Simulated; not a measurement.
# Monolayer Ti2CF2 (M2XT2-hcp type, a generated structure): what a tunnelling microscope would see

Aim: relax monolayer Ti2CF2 (M2XT2-hcp type, a generated structure), then simulate its STM images at several biases.

Program: an electronic-structure code. Level of theory: DFT PBE+D3(BJ), scalar-relativistic, plane waves, PAW. These are calculated values, not measurements.

### 1 The structure to begin with

Symmetry: P-3m1, No. 164, trigonal system. Conventional cell: a = 3.124 Å, b = 3.124 Å, c = 22.434 Å, α = 90.00°, β = 90.00°, γ = 120.00°. Around Ti (site symmetry 3m) lie 3 F at 2.04 Å and 3 C at 2.20 Å. C (site symmetry -3m) is surrounded by 6 Ti at 2.20 Å and 2 F at 2.22 Å. F (site symmetry 3m) is surrounded by 3 Ti at 2.04 Å.

Structure file:

```
CELL_PARAMETERS angstrom
3.12400 0.00000 0.00000
-1.56200 2.70546 0.00000
0.00000 0.00000 22.43425
ATOMIC_POSITIONS crystal
Ti 0.33333 0.66667 0.55615
Ti 0.66667 0.33333 0.44385
C 0.00000 0.00000 0.50000
F 0.00000 0.00000 0.59883
F 0.00000 0.00000 0.40117
```

Free-standing sheet.

### 2 Relaxing the sheet and its cell in the plane

Contents of input.yaml:

```yaml
crystal:
  lattice:
    - [3.124, 0.0, 0.0]
    - [-1.562, 2.70546336, 0.0]
    - [0.0, 0.0, 22.4342491612]
  atoms:
    - { symbol: Ti, position: [0.33333333, 0.66666667, 0.5561512902], spin: 1.0 }
    - { symbol: Ti, position: [0.66666667, 0.33333333, 0.4438487098], spin: 1.0 }
    - { symbol: C, position: [0.0, 0.0, 0.5] }
    - { symbol: F, position: [0.0, 0.0, 0.5988276703] }
    - { symbol: F, position: [0.0, 0.0, 0.4011723297] }
basis:
  ecutwfc: 600.0
  fft_grid_basis: typed
kpoints:
  mp_grid: { grid: [12, 12, 1] }
hamiltonian:
  xc: pbe
  dispersion: d3bj
  pseudopotentials: { kind: paw }
scf:
  occupations: { method: gaussian, width: 0.05 }
output:
  forces: true
  eigenvalues: true
  populations: true
  stress: true
efield:
  axis: 3
  dipole_correction: true
  ramp_width: 0.04
magnetization:
  spin_polarized: true
relax:
  adjacent_minimum: "off"
  f_tol: 0.02
  max_steps: 60
  cell: { fix: [c, alpha, beta], stress_tol: 0.05 }
```

The run is started by

```
$ dft run input.yaml --threads 1 --pin off --max-ram 2211MiB --backend cpu --events-out ev --progress --plain --runs-dir out
```

What it wrote:

```text
Warning: RAYON_NUM_THREADS=1 ignored (pool sized by the plan → 1); use --threads N
Engine: dft, aarch64-unknown-linux-gnu
Pseudopotentials: kind: paw
Pseudopotential: Ti, paw, valence charge 12, recommended cutoff 420 eV (normal), Ti.paw
Pseudopotential: C, paw, valence charge 4, recommended cutoff 420 eV (normal), C.paw
Pseudopotential: F, paw, valence charge 7, recommended cutoff 420 eV (normal), F.paw
Functional definition: PBE
  parameter kappa = 0.804
  parameter beta = 0.06672455060314922
  exchange = pbe_x(kappa = kappa, mu = beta*pi^2/3)
  correlation = pbe_c(beta = beta)
Crystal: 5 atoms, lattice volume = 189.611 Å³
Basis set: ecut = 600 eV, 6389 PW (Γ), exchange–correlation on 50×50×360 points (8 copies of the dense FFT grid, shifted against one another)
Bands: 27, of which v1, the nominal top of the filled ones, is band 21 counted from 1 (20 counted from 0)
Symmetry: 6 space group operations
k-points: 19 of 144 (time reversal used)
Non-local potential: Ti, projectors of the file, l = 0: 3, l = 1: 2, l = 2: 3, l = 3: 1
Non-local potential: C, projectors of the file, l = 0: 2, l = 1: 2, l = 2: 1
Non-local potential: F, projectors of the file, l = 0: 2, l = 1: 2, l = 2: 1
PAW form: soft (Blöchl's): semilocal exchange-correlation on the pseudo side does not see the compensation charge
PAW one-centre angular grid: Ti, 590 points (default); XC on 64 Gauss nodes
PAW one-centre angular grid: C, 110 points (default); XC on 64 Gauss nodes
PAW one-centre angular grid: F, 110 points (default); XC on 64 Gauss nodes
Initial density: superposition of atomic densities (neutral atoms: chi_scale 0, normalization atom)
Starting moments: Σ|m| = 2 μB on 2 of 5 sites
Initial wavefunctions: pseudopotential atomic-orbital guess
Functional: x = pbe(κ = 0.804, μ = 0.2195149727645171), c = pbe(β = 0.06672455060314922)
SCF iter   1: F=—  HF=-6876.873855 eV  |F-HF|=—  |Δ(HF+E_count)|=         —  Δρ=5.37e-2 (↑5.37e-2 ↓4.07e-2)  dr2=2.62e1  dr2_m=5.64e-1  M=0.428 μB ∫|m|=0.634 μB  β_m=0.38  ethr=3.10e-3  p=0.000 e·Å  D=1.45e-14 V/Å  ΔV_dip=-0.00 eV  dr2_dipole=5.88e-9  V_vac-E_F(+/−)=7.32/7.32 eV  ⟨swp⟩=8.8  Hψ=5274  notcnv=0
Mixer restart at iter 1: flushing history
efield: sawtooth ramp at fractional position 0.9800 (placed from the atoms, in the widest stretch of the axis that holds none; the zero of the levels goes with the place), width 0.0400; the density the first Hamiltonian is built on has a dipole p = 0.000 e·Å; the dipole correction subtracts the counter field D = 1.45e-14 V/Å, which shifts the + side's vacuum level by -0.00 eV against the − side's; the planar-averaged density in the ramp window peaks in size at 7.7e-7 e/Å³
preconditioner: auto → LDOS  [metal: Δε(μ)=0.011 eV  Ē_g=9.389 eV  σ=0.050 eV  W_gap=0.12  n_scr=14 (ndim 8)  ℏωp=12.6 eV  f_vac=0.669  D(μ)=3.55/eV (n_scr^D=12)]
spin=Collinear: LDOS preconditioning applied to the charge; magnetization (m = ρ↑ − ρ↓) channel mixes plain (no charge-response kernel on spin).
SCF iter   2: F=—  HF=-6872.686185 eV  |F-HF|=—  |Δ(HF+E_count)|=    4.19e0  Δρ=3.08e-2 (↑3.08e-2 ↓2.21e-2)  dr2=8.92e0  dr2_m=2.44e-1  M=0.326 μB ∫|m|=0.555 μB  β_m=0.44  ethr=3.10e-3  p=-0.000 e·Å  D=-2.39e-5 V/Å  ΔV_dip=0.00 eV  dr2_dipole=3.05e-8  V_vac-E_F(+/−)=5.49/5.49 eV  ⟨swp⟩=3.2  Hψ=2242  notcnv=0  defer=51  κ⁻¹=1.0e0(r=1)
SCF iter   3: F=—  HF=-6870.777609 eV  |F-HF|=—  |Δ(HF+E_count)|=    1.91e0  Δρ=1.03e-2 (↑8.40e-3 ↓1.03e-2)  dr2=3.11e-1  dr2_m=9.02e-3  M=0.259 μB ∫|m|=0.424 μB  β_m=0.90  ethr=3.10e-3  p=-0.000 e·Å  D=-4.60e-5 V/Å  ΔV_dip=0.00 eV  dr2_dipole=6.17e-8  V_vac-E_F(+/−)=2.85/2.85 eV  ⟨swp⟩=4.0  Hψ=2929  notcnv=0  defer=58  κ⁻¹=6.7e-3(r=2)
SCF iter   4: F=—  HF=-6870.969961 eV  |F-HF|=—  |Δ(HF+E_count)|=   1.92e-1  Δρ=5.12e-3 (↑5.12e-3 ↓3.94e-3)  dr2=2.49e-1  dr2_m=4.01e-3  M=0.194 μB ∫|m|=0.319 μB  β_m=0.30  ethr=7.40e-4  p=-0.000 e·Å  D=-2.09e-5 V/Å  ΔV_dip=0.00 eV  dr2_dipole=1.53e-8  V_vac-E_F(+/−)=3.16/3.16 eV  ⟨swp⟩=2.4  Hψ=1911  notcnv=0  defer=51  κ⁻¹=2.7e-3(r=3)
SCF iter   5: F=—  HF=-6871.011071 eV  |F-HF|=—  |Δ(HF+E_count)|=         —  Δρ=1.72e-3 (↑1.72e-3 ↓1.60e-3)  dr2=7.10e-3  dr2_m=1.74e-3  M=0.056 μB ∫|m|=0.123 μB  β_m=1.00  ethr=5.93e-4  p=-0.000 e·Å  D=-8.04e-6 V/Å  ΔV_dip=0.00 eV  dr2_dipole=1.25e-9  V_vac-E_F(+/−)=2.68/2.68 eV  ⟨swp⟩=2.4  Hψ=1419  notcnv=0  defer=51  κ⁻¹=2.7e-3(r=3)
SCF iter   6: F=—  HF=-6871.017716 eV  |F-HF|=—  |Δ(HF+E_count)|=   6.65e-3  Δρ=1.13e-3 (↑1.13e-3 ↓1.13e-3)  dr2=2.45e-3  dr2_m=8.48e-4  M=0.009 μB ∫|m|=0.050 μB  β_m=0.30  ethr=1.69e-5  p=-0.000 e·Å  D=-4.52e-6 V/Å  ΔV_dip=0.00 eV  dr2_dipole=3.91e-10  V_vac-E_F(+/−)=2.65/2.65 eV  ⟨swp⟩=2.4  Hψ=2068  notcnv=0  defer=50  κ⁻¹=9.9e-5(r=4)
SCF iter   7: F=—  HF=-6871.019498 eV  |F-HF|=—  |Δ(HF+E_count)|=   1.78e-3  Δρ=6.72e-4 (↑5.60e-4 ↓6.72e-4)  dr2=7.00e-4  dr2_m=3.95e-4  M=-0.028 μB ∫|m|=0.029 μB  β_m=0.94  ethr=5.84e-6  p=-0.000 e·Å  D=-1.32e-6 V/Å  ΔV_dip=0.00 eV  dr2_dipole=3.41e-11  V_vac-E_F(+/−)=2.65/2.65 eV  ⟨swp⟩=2.5  Hψ=2080  notcnv=0  defer=52  κ⁻¹=1.3e-5(r=5)
SCF iter   8: F=—  HF=-6871.019063 eV  |F-HF|=—  |Δ(HF+E_count)|=   4.35e-4  Δρ=2.47e-4 (↑2.47e-4 ↓2.16e-4)  dr2=5.31e-4  dr2_m=1.26e-5  M=-0.027 μB ∫|m|=0.029 μB  β_m=1.00  ethr=1.67e-6  p=0.000 e·Å  D=8.15e-8 V/Å  ΔV_dip=-0.00 eV  dr2_dipole=9.62e-15  V_vac-E_F(+/−)=2.65/2.65 eV  ⟨swp⟩=2.8  Hψ=2002  notcnv=0  defer=52  κ⁻¹=2.6e-6(r=6)
SCF iter   9: F=—  HF=-6871.018991 eV  |F-HF|=—  |Δ(HF+E_count)|=   7.17e-5  Δρ=1.21e-4 (↑1.21e-4 ↓8.87e-5)  dr2=4.48e-5  dr2_m=5.82e-6  M=-0.019 μB ∫|m|=0.021 μB  β_m=1.00  ethr=1.27e-6  p=0.000 e·Å  D=4.89e-9 V/Å  ΔV_dip=-0.00 eV  dr2_dipole=2.84e-13  V_vac-E_F(+/−)=2.67/2.67 eV  ⟨swp⟩=2.0  Hψ=1176  notcnv=0  defer=52  κ⁻¹=3.5e-7(r=7)
SCF iter  10: F=—  HF=-6871.019057 eV  |F-HF|=—  |Δ(HF+E_count)|=   6.55e-5  Δρ=6.66e-5 (↑6.66e-5 ↓5.04e-5)  dr2=7.16e-6  dr2_m=3.95e-6  M=-0.008 μB ∫|m|=0.011 μB  β_m=0.93  ethr=1.07e-7  p=-0.000 e·Å  D=-5.29e-8 V/Å  ΔV_dip=0.00 eV  dr2_dipole=2.12e-13  V_vac-E_F(+/−)=2.67/2.67 eV  ⟨swp⟩=2.5  Hψ=1831  notcnv=0  defer=52  κ⁻¹=6.5e-8(r=8)
SCF iter  11: F=—  HF=-6871.019083 eV  |F-HF|=—  |Δ(HF+E_count)|=   2.63e-5  Δρ=4.32e-5 (↑3.96e-5 ↓4.32e-5)  dr2=1.76e-6  dr2_m=2.66e-6  M=-0.001 μB ∫|m|=0.003 μB  β_m=1.00  ethr=1.70e-8  p=-0.000 e·Å  D=-2.95e-8 V/Å  ΔV_dip=0.00 eV  dr2_dipole=6.71e-14  V_vac-E_F(+/−)=2.67/2.67 eV  ⟨swp⟩=2.4  Hψ=1770  notcnv=0  defer=52  κ⁻¹=4.3e-8(r=8)
SCF iter  12: F=—  HF=-6871.019075 eV  |F-HF|=—  |Δ(HF+E_count)|=   7.62e-6  Δρ=9.01e-6 (↑9.01e-6 ↓8.71e-6)  dr2=4.34e-7  dr2_m=3.68e-8  M=0.004 μB ∫|m|=0.004 μB  β_m=1.00  ethr=4.20e-9  p=-0.000 e·Å  D=-3.67e-8 V/Å  ΔV_dip=0.00 eV  dr2_dipole=2.08e-14  V_vac-E_F(+/−)=2.67/2.67 eV  ⟨swp⟩=3.0  Hψ=2040  notcnv=0  defer=52  κ⁻¹=4.4e-7(r=8)
SCF iter  13: F=—  HF=-6871.019076 eV  |F-HF|=—  |Δ(HF+E_count)|=   8.26e-7  Δρ=4.81e-6 (↑4.57e-6 ↓4.81e-6)  dr2=2.24e-8  dr2_m=3.10e-8  M=0.003 μB ∫|m|=0.003 μB  β_m=1.00  ethr=1.03e-9  p=-0.000 e·Å  D=-8.43e-10 V/Å  ΔV_dip=0.00 eV  dr2_dipole=1.15e-15  V_vac-E_F(+/−)=2.67/2.67 eV  ⟨swp⟩=2.2  Hψ=1823  notcnv=0  defer=52  κ⁻¹=4.8e-6(r=8)
SCF iter  14: F=—  HF=-6871.019076 eV  |F-HF|=—  |Δ(HF+E_count)|=   1.59e-7  Δρ=4.61e-6 (↑4.58e-6 ↓4.61e-6)  dr2=7.35e-9  dr2_m=3.34e-8  M=0.002 μB ∫|m|=0.002 μB  β_m=1.00  ethr=5.33e-11  p=-0.000 e·Å  D=-9.67e-10 V/Å  ΔV_dip=0.00 eV  dr2_dipole=4.79e-16  V_vac-E_F(+/−)=2.67/2.67 eV  ⟨swp⟩=3.0  Hψ=1961  notcnv=0  defer=52  κ⁻¹=1.1e-6(r=8)
SCF iter  15: F=—  HF=-6871.019077 eV  |F-HF|=—  |Δ(HF+E_count)|=   2.04e-7  Δρ=3.51e-6 (↑3.51e-6 ↓3.43e-6)  dr2=6.46e-9  dr2_m=1.81e-8  M=0.001 μB ∫|m|=0.002 μB  β_m=0.49  ethr=1.75e-11  p=-0.000 e·Å  D=-1.89e-9 V/Å  ΔV_dip=0.00 eV  dr2_dipole=3.95e-16  V_vac-E_F(+/−)=2.67/2.67 eV  ⟨swp⟩=3.0  Hψ=2088  notcnv=0  defer=52  κ⁻¹=7.0e-7(r=8)
SCF iter  16: F=—  HF=-6871.019077 eV  |F-HF|=—  |Δ(HF+E_count)|=   1.71e-7  Δρ=1.06e-6 (↑1.03e-6 ↓1.06e-6)  dr2=2.87e-9  dr2_m=3.87e-10  M=0.000 μB ∫|m|=0.000 μB  β_m=1.00  ethr=1.54e-11  p=-0.000 e·Å  D=-4.51e-10 V/Å  ΔV_dip=0.00 eV  dr2_dipole=1.22e-17  V_vac-E_F(+/−)=2.67/2.67 eV  ⟨swp⟩=3.2  Hψ=2245  notcnv=0  defer=52  κ⁻¹=5.1e-7(r=8)
SCF iter  17: F=—  HF=-6871.019077 eV  |F-HF|=—  |Δ(HF+E_count)|=   1.78e-8  Δρ=1.15e-6 (↑1.09e-6 ↓1.15e-6)  dr2=1.26e-10  dr2_m=2.12e-9  M=-0.000 μB ∫|m|=0.000 μB  β_m=1.00  ethr=6.84e-12  p=0.000 e·Å  D=3.45e-10 V/Å  ΔV_dip=-0.00 eV  dr2_dipole=1.11e-17  V_vac-E_F(+/−)=2.67/2.67 eV  ⟨swp⟩=10.3  Hψ=5374  notcnv=0  κ⁻¹=1.1e-5(r=8)
SCF iter  18: F=—  HF=-6871.019077 eV  |F-HF|=—  |Δ(HF+E_count)|=   3.61e-9  Δρ=9.19e-7 (↑9.13e-7 ↓9.19e-7)  dr2=3.69e-11  dr2_m=1.44e-9  M=-0.000 μB ∫|m|=0.000 μB  β_m=1.00  ethr=1.00e-12  p=-0.000 e·Å  D=-8.77e-12 V/Å  ΔV_dip=0.00 eV  dr2_dipole=1.93e-17  V_vac-E_F(+/−)=2.67/2.67 eV  ⟨swp⟩=2.1  Hψ=2020  notcnv=0  κ⁻¹=2.9e-6(r=8)
SCF iter  19: F=—  HF=-6871.019077 eV  |F-HF|=—  |Δ(HF+E_count)|=   6.08e-9  Δρ=1.86e-7 (↑1.86e-7 ↓1.83e-7)  dr2=6.07e-12  dr2_m=5.66e-11  M=-0.000 μB ∫|m|=0.000 μB  β_m=1.00  ethr=1.00e-12  p=-0.000 e·Å  D=-3.87e-10 V/Å  ΔV_dip=0.00 eV  dr2_dipole=4.87e-17  V_vac-E_F(+/−)=2.67/2.67 eV  ⟨swp⟩=3.2  Hψ=2307  notcnv=0  κ⁻¹=7.2e-7(r=8)
SCF iter  20: F=-6871.019077 eV  HF=-6871.019077 eV  |F-HF|=1.79e-10  |Δ(HF+E_count)|=  2.40e-10  Δρ=8.11e-8 (↑7.45e-8 ↓8.11e-8)  dr2=8.03e-13  dr2_m=1.02e-11  M=-0.000 μB ∫|m|=0.000 μB  ethr=1.00e-12  p=-0.000 e·Å  D=-8.33e-11 V/Å  ΔV_dip=0.00 eV  dr2_dipole=3.57e-17  V_vac-E_F(+/−)=2.67/2.67 eV  ⟨swp⟩=2.0  Hψ=1725  notcnv=0
WARN: the starting moments were not kept: the SCF closed with an absolute magnetisation of 1.2e-5 μB, where they sum to 2 μB in size (2 sites). That is at most 0.1 of that sum. Measured as dr2_m measures the in/out step, that magnetisation stands 2.8e-11 eV from none, at or under the dr2_threshold of 1.0e-7 eV: it is no larger than a step whose dr2_m would equal this threshold. The system may hold no moment; this SCF shows only that its start led to no more than that. To try another start: raise the starting moments (crystal.atoms[].spin, magnetization.per_species, magnetization.initial_magnetization, or on a non-collinear deck that types none of these the spinor_matrix: blocks that start its atoms; where the total moment is fixed, keep their sum and leave initial_magnetization as it is; typed ones take the place of any that the run laid by itself, positive ones on a crystal's lanthanoids without a Hubbard term where scf.initial_density.shell_occupations: [] is typed) or, if the notice of its spin-set hold's release reads "site moments contracting" or "site moments show no strong build", lengthen the hold (scf.mixing.spin_hold: { on: { confirm: 4 } }). Each may lead to a state that holds a moment. A second SCF, from the converged charge density, with the starting moments and any scf.initial_density.shell_occupations laid on it anew, would have followed, and was not run: the deck does not ask for one (magnetization.retry_lost_moments is false, the default). To let it run, set magnetization.retry_lost_moments: true and run the deck again, where that key's refused combinations let it; where memory then withholds it, that run's warning says so.
SCF 1 converged in 20 iterations: F = -6871.019077 eV  dr2 = 8.03e-13
relax step   1: F+E_penalty+E_count = -6871.01907688 eV  Δ(F+E_penalty+E_count) = +0.000e0 eV  max|allowed force component| = 5.026e0 eV/Å  Δτ_max = 0.0000 Å  P = +0.509 GPa  Ω = 189.611 Å³  fix = [c, alpha, beta]  reactions: c +7.559 GPa  (20 SCF iters, dr2 threshold 1.00e-7 eV, accepted)
[... from here on, the SCF cycles and remarks between the steps are left out ...]
relax step   2: F+E_penalty+E_count = -6872.85796978 eV  Δ(F+E_penalty+E_count) = -1.839e0 eV  max|allowed force component| = 1.213e0 eV/Å  Δτ_max = 0.1946 Å  P = -0.634 GPa  Ω = 179.223 Å³  energy of the carried Pulay correction = +5.689e-4 eV  fix = [c, alpha, beta]  reactions: c +3.458 GPa  (13 SCF iters, dr2 threshold 5.00e-7 eV, accepted)
relax step   3: F+E_penalty+E_count = -6873.05894184 eV  Δ(F+E_penalty+E_count) = -2.010e-1 eV  max|allowed force component| = 2.381e-1 eV/Å  Δτ_max = 0.1461 Å  P = +0.106 GPa  Ω = 167.180 Å³  energy of the carried Pulay correction = +1.270e-3 eV  fix = [c, alpha, beta]  reactions: c -0.990 GPa  (12 SCF iters, dr2 threshold 5.00e-7 eV, accepted)
relax step   4: F+E_penalty+E_count = -6873.06797640 eV  Δ(F+E_penalty+E_count) = -9.035e-3 eV  max|allowed force component| = 1.583e-1 eV/Å  Δτ_max = 0.0300 Å  P = +0.239 GPa  Ω = 169.174 Å³  energy of the carried Pulay correction = +1.151e-3 eV  fix = [c, alpha, beta]  reactions: c +0.423 GPa  (11 SCF iters, dr2 threshold 5.00e-7 eV, accepted)
relax step   5: F+E_penalty+E_count = -6873.06915561 eV  Δ(F+E_penalty+E_count) = -1.179e-3 eV  max|allowed force component| = 7.201e-3 eV/Å  Δτ_max = 0.0066 Å  P = +0.061 GPa  Ω = 169.142 Å³  energy of the carried Pulay correction = +1.153e-3 eV  fix = [c, alpha, beta]  reactions: c +0.043 GPa  (9 SCF iters, dr2 threshold 5.00e-7 eV, accepted)
relax step   6: F+E_penalty+E_count = -6873.06918240 eV  Δ(F+E_penalty+E_count) = -2.678e-5 eV  max|allowed force component| = 5.688e-3 eV/Å  Δτ_max = 0.0002 Å  P = +0.011 GPa  Ω = 169.277 Å³  energy of the carried Pulay correction = +1.145e-3 eV  fix = [c, alpha, beta]  reactions: c +0.014 GPa  (10 SCF iters, dr2 threshold 1.23e-8 eV, accepted)
relax step   7: F+E_penalty+E_count = -6873.06833854 eV  Δ(F+E_penalty+E_count) = +8.439e-4 eV  max|allowed force component| = 5.846e-3 eV/Å  Δτ_max = 0.0000 Å  P = +0.008 GPa  Ω = 169.277 Å³  fix = [c, alpha, beta]  reactions: c +0.012 GPa  stress off target by 5.77e-3 GPa on what of the cell is left free  SCF on the basis re-selected at this cell (its energy is not comparable with the rows above)  (9 SCF iters)
basis re-selected at this cell: Δ(F+E_penalty+E_count) = +8.439e-4 eV, ΔP = -0.003 GPa vs the last step (what re-selecting the basis moved, of the pressure what is left beyond the Pulay correction that the steps carried, after the strain that the cell walked since its last selection, with what the two solves' SCF thresholds leave and, on support functions, any second-order correction that the steps lacked; it is no measure of the basis error at this ecutwfc). The dense FFT grid was sized anew with the basis: this SCF ran on 24×24×180 points, the steps before it on 25×25×180, so part of this shift can come from that change (see relax.cell in the input reference). This SCF's stress stands 5.77e-3 GPa from its target on what of the cell is left free (relax.cell.stress_tol is 5.00e-2 GPa) and its largest allowed force component is 5.85e-3 eV/Å (relax.f_tol is 2.00e-2 eV/Å): within both
SCF converged after 9 iterations
Stability not checked: this state was not tested for a lower state beside it, because the mixer in use, unlike msr1, does not test its closes by its own steps (another_mixer; see scf.mixing.algorithm and scf.lower_state_search)
Magnetization: -0.0000 μB (21.0000 up, 21.0000 down)
Absolute magnetization: 0.0000 μB (∫|ρ↑−ρ↓|, with the PAW one-centre terms)
Spin contamination: 0.0000 ħ² per cell (⟨S²⟩ above its minimum at these occupations)
Per-site moments (μB) at R_I (Å): [(-3.9538470740339225e-10, 0.8608065817777361), (-1.6965884045997193e-9, 0.860806640989331), (2.1620510202693705e-9, 0.8608065817777361), (1.477682118931873e-10, 0.8915922107284306), (3.015006772077588e-10, 0.89159223533326)]
Free energy (F): -6873.068339 eV
Harris-Foulkes:  -6873.068339 eV  (|F-HF|=2.18e-11)
Internal energy: -6873.067146 eV  (E = F + TS)
E sigma→0 (E₀):  -6873.067742 eV
Entropy (-TS):   -0.001193 eV (-0.239 meV/atom)
Fermi energy:    0.275462 eV
Dipole field:    D = 0.000001 V/Å  (p = 0.000001 e·Å, saw-weighted, corrected)
Work function:   Φ+ = 5.2595 eV   Φ− = 5.2595 eV
Levels:          The Fermi level and band energies are counted from a zero that moves with the ramp; work functions are not
--- Per-component energies (eV) ---
  E_band       = -847.392982
  E_kinetic    = 1052.415942
  E_local      = -44376.445668  (includes V_loc(G=0)·N_el)
  E_nonlocal   = 187.541504
  E_hartree    = 21640.182504
  E_xc         = -405.931153
  E_vxc        = -512.562520  (∫ρ·V_xc dr)
  E_paw        = -2594.225890  (= ΣΔE_a)
  E_vpaw       = -478.708530  (= ΣTr[D̂ρ^β])
  E_aug_tail   = 0.000920  (compensation charges beyond the density's cutoff)
  E_efield     = 0.000000  (sawtooth field / dipole correction)
  E_vefield    = 0.000000  (∫n·V_field dr)
  E_ewald      = 17624.534443
  E_disp       = -1.139748  (pairwise vdW)
  E_smearing   = -0.001193  (= −TS)
  E_closure    = -0.000000  (closes the sum)
  Σ components = -6873.068339   (vs F -6873.068339, Δ=0.00e0)
--- Forces (eV/Å), atoms counted from 1 ---
  atom   1  Ti     0.00000000     0.00000000    -0.00479545
  atom   2  Ti     0.00000000    -0.00000000     0.00479572
  atom   3  C      0.00000000     0.00000000    -0.00000393
  atom   4  F      0.00000000     0.00000000     0.00584522
  atom   5  F      0.00000000    -0.00000000    -0.00584342
  max |Σ_I F_I| component: 1.85e-6 eV/Å
--- Stress (GPa, compression-positive) ---
        0.005770       0.000000       0.000000
        0.000000       0.005770       0.000000
        0.000000       0.000000       0.012470
  P = ⅓ Tr σ = 0.0080 GPa (0.080 kbar)
--- Band table (eV; the first three rows and the last of 38) ---
  k-point 0 ↑: bands = ["-57.2375", "-57.1792", "-33.8335", "-33.4827", "-33.2186", "-33.2186", "-33.1858", "-33.1858", "-24.7139", "-24.6928", "-11.7105", "-7.3935", "-6.1008", "-5.6981", "-5.6981", "-5.6875", "-5.6875", "-3.2989", "-2.3826", "-2.3826", "0.1426", "0.8564", "0.8564", "1.4917", "1.4917", "2.5548", "2.5548"]
[... 3 lines left out ...]
--- Relaxed structure (6 steps of the walk, 6 accepted, 1 SCFs on fresh bases) ---
  F+E_penalty+E_count = -6873.06833854 eV   max|allowed force component| = 5.846e-3 eV/Å   (the final SCF, on the basis selected at the relaxed cell)
  cell:  # Å, volume = 169.2769 Å³
    - [2.951737291972902, 0.0, 2.878082698995396e-126]
    - [-1.475868645986451, 2.5562794801464177, 7.941465126903706e-126]
    - [2.0668253646855686e-125, 7.778505619625593e-125, 22.4342491612]
  atoms:
    - { symbol: Ti, position: [0.33333333333333326, 0.6666666666666665, 0.5536842951359162] }
    - { symbol: Ti, position: [0.6666666666666665, 0.33333333333333326, 0.446315704375809] }
    - { symbol: C, position: [9.411623645393002e-32, 1.88635249550198e-31, 0.5000000052991082] }
    - { symbol: F, position: [-2.514347602379251e-32, -5.055204483769521e-32, 0.6129460758182093] }
    - { symbol: F, position: [-2.2763771565541113e-32, -4.4477446884986814e-32, 0.3870539193709569] }
--- Löwdin populations: 5 sites ---
  site symbol       q [e]    m [muB]
     0     Ti     11.0797    -0.0000
     1     Ti     11.0797    -0.0000
     2      C      4.7528     0.0000
     3      F      7.4653     0.0000
     4      F      7.4653     0.0000
  spilling = 0.003742 (of n_electrons = 42.000000)
```

Wall time 5.4 min (1 thread of Arm Neoverse V2, shared host); peak memory 0.65 GiB.

Relaxation path:

| step | E - E(step 1) (eV/cell) | largest force component (eV/Å) |
| --- | --- | --- |
| 1 | 0.0000 | 5.0265 |
| 2 | -1.8389 | 1.2134 |
| 3 | -2.0399 | 0.2381 |
| 4 | -2.0489 | 0.1583 |
| 5 | -2.0501 | 0.0072 |
| 6 | -2.0501 | 0.0057 |
| 7 | -2.0493 | 0.0058 |

Step 1 is the start. Step 7 repeats the geometry before it on a plane-wave basis chosen anew for that cell, so its energy need not be comparable with the rows above.

|  | before | after | change |
| --- | --- | --- | --- |
| a (Å) | 3.124 | 2.952 | -5.5 % |
| b (Å) | 3.124 | 2.952 | -5.5 % |
| γ (°) | 120.00 | 120.00 | -0.0 % |
| thickness between outer atoms (Å) | 4.434 | 5.068 | +14.3 % |

The cell repeats along c, and a dipole correction in the vacuum removes the field between the copies.

From the log: work function 5.26 eV.

### 3 The cell for the images

Clean surface before relaxation. Layers, bottom to top:

```
plane  atoms per cell  height over the lowest (Å)
    1               F                        0.00
    2              Ti                        1.33
    3               C                        2.53
    4              Ti                        3.74
    5               F                        5.07
```

(Continued in part 2 of 3.)
